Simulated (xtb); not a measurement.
# GFN1-xTB run of C2H8NPSi (SMILES C=N[SiH](C)P)

What is the vertical singlet–triplet gap of C2H8NPSi at GFN1-xTB? 

Program for the calculation: xtb 6.7.1.

18 further runs of the same task are left out: 18 set aside as unsound or not needed.

### Step 1. The system as given

C2H8NPSi has 13 atoms, charge 0, and is taken as a singlet. As SMILES, `C=N[SiH](C)P`. The coordinates come from a GFN2-xTB relaxation. This is one conformer, not always the lowest.

Bond lengths: C1–N2 1.250 Å, N2–Si3 1.725 Å, Si3–C4 1.907 Å, Si3–P5 2.256 Å, C1–H6 1.093 Å, C1–H7 1.087 Å, Si3–H8 1.464 Å, C4–H9 1.086 Å, C4–H10 1.086 Å, C4–H11 1.088 Å, P5–H12 1.381 Å, P5–H13 1.385 Å. Some angles: C1–N2–Si3 135.1°, N2–Si3–C4 118.5°, N2–Si3–P5 107.1°, C4–Si3–P5 107.2°, N2–C1–H6 125.1°, N2–C1–H7 119.1°, N2–Si3–H8 101.7°, C4–Si3–H8 112.4°, P5–Si3–H8 109.6°, Si3–C4–H9 110.9°.

### Step 2. Energy and forces at GFN1-xTB

Input file .CHRG:

```
0
```

Input file .UHF:

```
0
```

Input file coord:

```
$coord angs
    -0.9026300     1.1275600     1.6776500  C
     0.0960100     1.1123500     0.9257400  N
     0.7736500    -0.0233300    -0.1811900  Si
     0.1942700    -1.8379100    -0.0928900  C
     0.3159500     0.7228200    -2.2609000  P
    -1.5878800     0.2894600     1.8309900  H
    -1.1239700     2.0291100     2.2435800  H
     2.2054500     0.1199200     0.0873700  H
     0.3419200    -2.2432400     0.9039600  H
     0.7461600    -2.4616500    -0.7896900  H
    -0.8615300    -1.9311000    -0.3376800  H
     0.7906400     1.9974800    -2.0218300  H
    -0.9880200     1.0985300    -1.9851200  H
$end
```

The run is started by

```
xtb coord --gfn 1 --grad > coord.out 2> xtb.err
```

The program printed:

```text
* xtb version 6.7.1
[...]
          :  # basis functions                  48          :
[...]
          :  # electrons                        30          :
[...]
          :  Hamiltonian                  GFN1-xTB          :
[...]
          :  net charge                          0          :
          :  unpaired electrons                  0          :
[...]
   *** convergence criteria satisfied after 11 iterations ***
[...]
         ::                     SUMMARY                     ::
         :::::::::::::::::::::::::::::::::::::::::::::::::::::
         :: total energy             -16.213745043604 Eh    ::
         :: gradient norm              0.046895203208 Eh/a0 ::
         :: HOMO-LUMO gap              2.953767856556 eV    ::
         ::.................................................::
         :: SCC energy               -16.402376947926 Eh    ::
         :: -> electrostatic           0.016356173651 Eh    ::
         :: repulsion energy           0.194011876549 Eh    ::
         :: dispersion energy         -0.005379972228 Eh    ::
         :: halogen bond corr.         0.000000000000 Eh    ::
         :: add. restraining           0.000000000000 Eh    ::
         :: total charge               0.000000000000 e     ::
         :::::::::::::::::::::::::::::::::::::::::::::::::::::
[...]
        15        2.0000           -0.3882077             -10.5637 (HOMO)
        16                         -0.2796587              -7.6099 (LUMO)
[...]
     #   Z sym  total        # sym  WBO       # sym  WBO       # sym  WBO
 ---------------------------------------------------------------------------
     1   6 C    3.965 --     2 N    1.857     7 H    0.972     6 H    0.968
     2   7 N    3.208 --     1 C    1.857     3 Si   1.236
     3  14 Si   4.657 --     2 N    1.236     5 P    1.114     4 C    1.027
                             8 H    0.922
     4   6 C    3.951 --     3 Si   1.027     9 H    0.947    10 H    0.947
                            11 H    0.944
     5  15 P    3.131 --     3 Si   1.114    12 H    0.939    13 H    0.939
     6   1 H    1.007 --     1 C    0.968
     7   1 H    1.022 --     1 C    0.972
     8   1 H    0.992 --     3 Si   0.922
     9   1 H    1.000 --     4 C    0.947
    10   1 H    0.999 --     4 C    0.947
    11   1 H    1.000 --     4 C    0.944
[...]
          | TOTAL ENERGY              -16.213745043604 Eh   |
          | GRADIENT NORM               0.046895203208 Eh/α |
          | HOMO-LUMO GAP               2.953767856556 eV   |
           -------------------------------------------------
[...]
```

Standard error:

```text
normal termination of xtb
```

It took 0.025 s on 1 thread of AMD EPYC 9R45 (Zen 5), shared host.

### Step 3. The triplet

Input file input.xyz:

```xyz
13
C2H8NPSi
C     -0.902630     1.127560     1.677650
N      0.096010     1.112350     0.925740
Si     0.773650    -0.023330    -0.181190
C      0.194270    -1.837910    -0.092890
P      0.315950     0.722820    -2.260900
H     -1.587880     0.289460     1.830990
H     -1.123970     2.029110     2.243580
H      2.205450     0.119920     0.087370
H      0.341920    -2.243240     0.903960
H      0.746160    -2.461650    -0.789690
H     -0.861530    -1.931100    -0.337680
H      0.790640     1.997480    -2.021830
H     -0.988020     1.098530    -1.985120
```

The run is started by

```
xtb input.xyz --json --gfn 1 -u 2 --grad > run.log
```

The program printed:

```text
* xtb version 6.7.1
[...]
          :  # basis functions                  48          :
[...]
          :  # electrons                        30          :
[...]
          :  Hamiltonian                  GFN1-xTB          :
[...]
          :  net charge                          0          :
          :  unpaired electrons                  2          :
[...]
   *** convergence criteria satisfied after 14 iterations ***
[...]
         ::                     SUMMARY                     ::
         :::::::::::::::::::::::::::::::::::::::::::::::::::::
         :: total energy             -16.093236673219 Eh    ::
         :: gradient norm              0.178717759864 Eh/a0 ::
         :: HOMO-LUMO gap              1.765885961861 eV    ::
         ::.................................................::
         :: SCC energy               -16.281868577540 Eh    ::
         :: -> electrostatic           0.011021674676 Eh    ::
         :: repulsion energy           0.194011876549 Eh    ::
         :: dispersion energy         -0.005379972228 Eh    ::
         :: halogen bond corr.         0.000000000000 Eh    ::
         :: add. restraining           0.000000000000 Eh    ::
         :: total charge              -0.000000000000 e     ::
         :::::::::::::::::::::::::::::::::::::::::::::::::::::
[...]
        16        1.0000           -0.2557311              -6.9588 (HOMO)
        17                         -0.1908360              -5.1929 (LUMO)
[...]
     #   Z sym  total        # sym  WBO       # sym  WBO       # sym  WBO
 ---------------------------------------------------------------------------
     1   6 C    3.459 --     2 N    1.485     7 H    0.904     6 H    0.897
                             3 Si   0.119
     2   7 N    3.081 --     1 C    1.485     3 Si   1.315     5 P    0.133
     3  14 Si   4.636 --     2 N    1.315     4 C    1.026     5 P    0.983
                             8 H    0.919     1 C    0.119
     4   6 C    3.951 --     3 Si   1.026     9 H    0.946    11 H    0.944
                            10 H    0.942
     5  15 P    3.143 --     3 Si   0.983    12 H    0.944    13 H    0.939
                             2 N    0.133
     6   1 H    0.991 --     1 C    0.897
     7   1 H    1.000 --     1 C    0.904
     8   1 H    0.992 --     3 Si   0.919
     9   1 H    0.999 --     4 C    0.946
[...]
          | TOTAL ENERGY              -16.093236673219 Eh   |
          | GRADIENT NORM               0.178717759864 Eh/α |
          | HOMO-LUMO GAP               1.765885961861 eV   |
           -------------------------------------------------
[...]
```

Standard error:

```text
normal termination of xtb
```

It took 0.029 s on 1 thread of AMD EPYC 9R45 (Zen 5), shared host.

### Step 4. Results

At GFN1-xTB:

| quantity | value |
| --- | --- |
| singlet: total energy | -16.21375 Eh |
| singlet: dipole moment | 2.46 D |
| singlet: HOMO energy | -10.56 eV |
| singlet: LUMO energy | -7.61 eV |
| singlet: HOMO–LUMO gap | 2.95 eV |
| singlet: dispersion energy | -14.13 kJ/mol |
| singlet: largest force on an atom | 1.266 eV/Å |
| triplet: total energy | -16.09324 Eh |
| triplet: dipole moment | 1.72 D |
| triplet: HOMO energy (partly filled) | -6.96 eV |
| triplet: LUMO energy | -5.19 eV |
| triplet: dispersion energy | -14.13 kJ/mol |
| triplet: largest force on an atom | 6.543 eV/Å |
| vertical energy of the triplet above the singlet | 3.279 eV |

What this shows: The method runs without spin polarisation, so open shells lack the exchange term that lowers high spin: such gaps come out too high and can have the wrong sign. The largest force (singlet) is 1.27 eV/Å: the shape isn't a stationary point for this species at this level. At this shape the triplet lies 3.28 eV (316 kJ/mol) above the singlet. Mulliken charges (singlet) run from -0.34 on N2 to +0.27 on Si3. Mulliken charges (triplet) run from -0.25 on N2 to +0.29 on Si3.
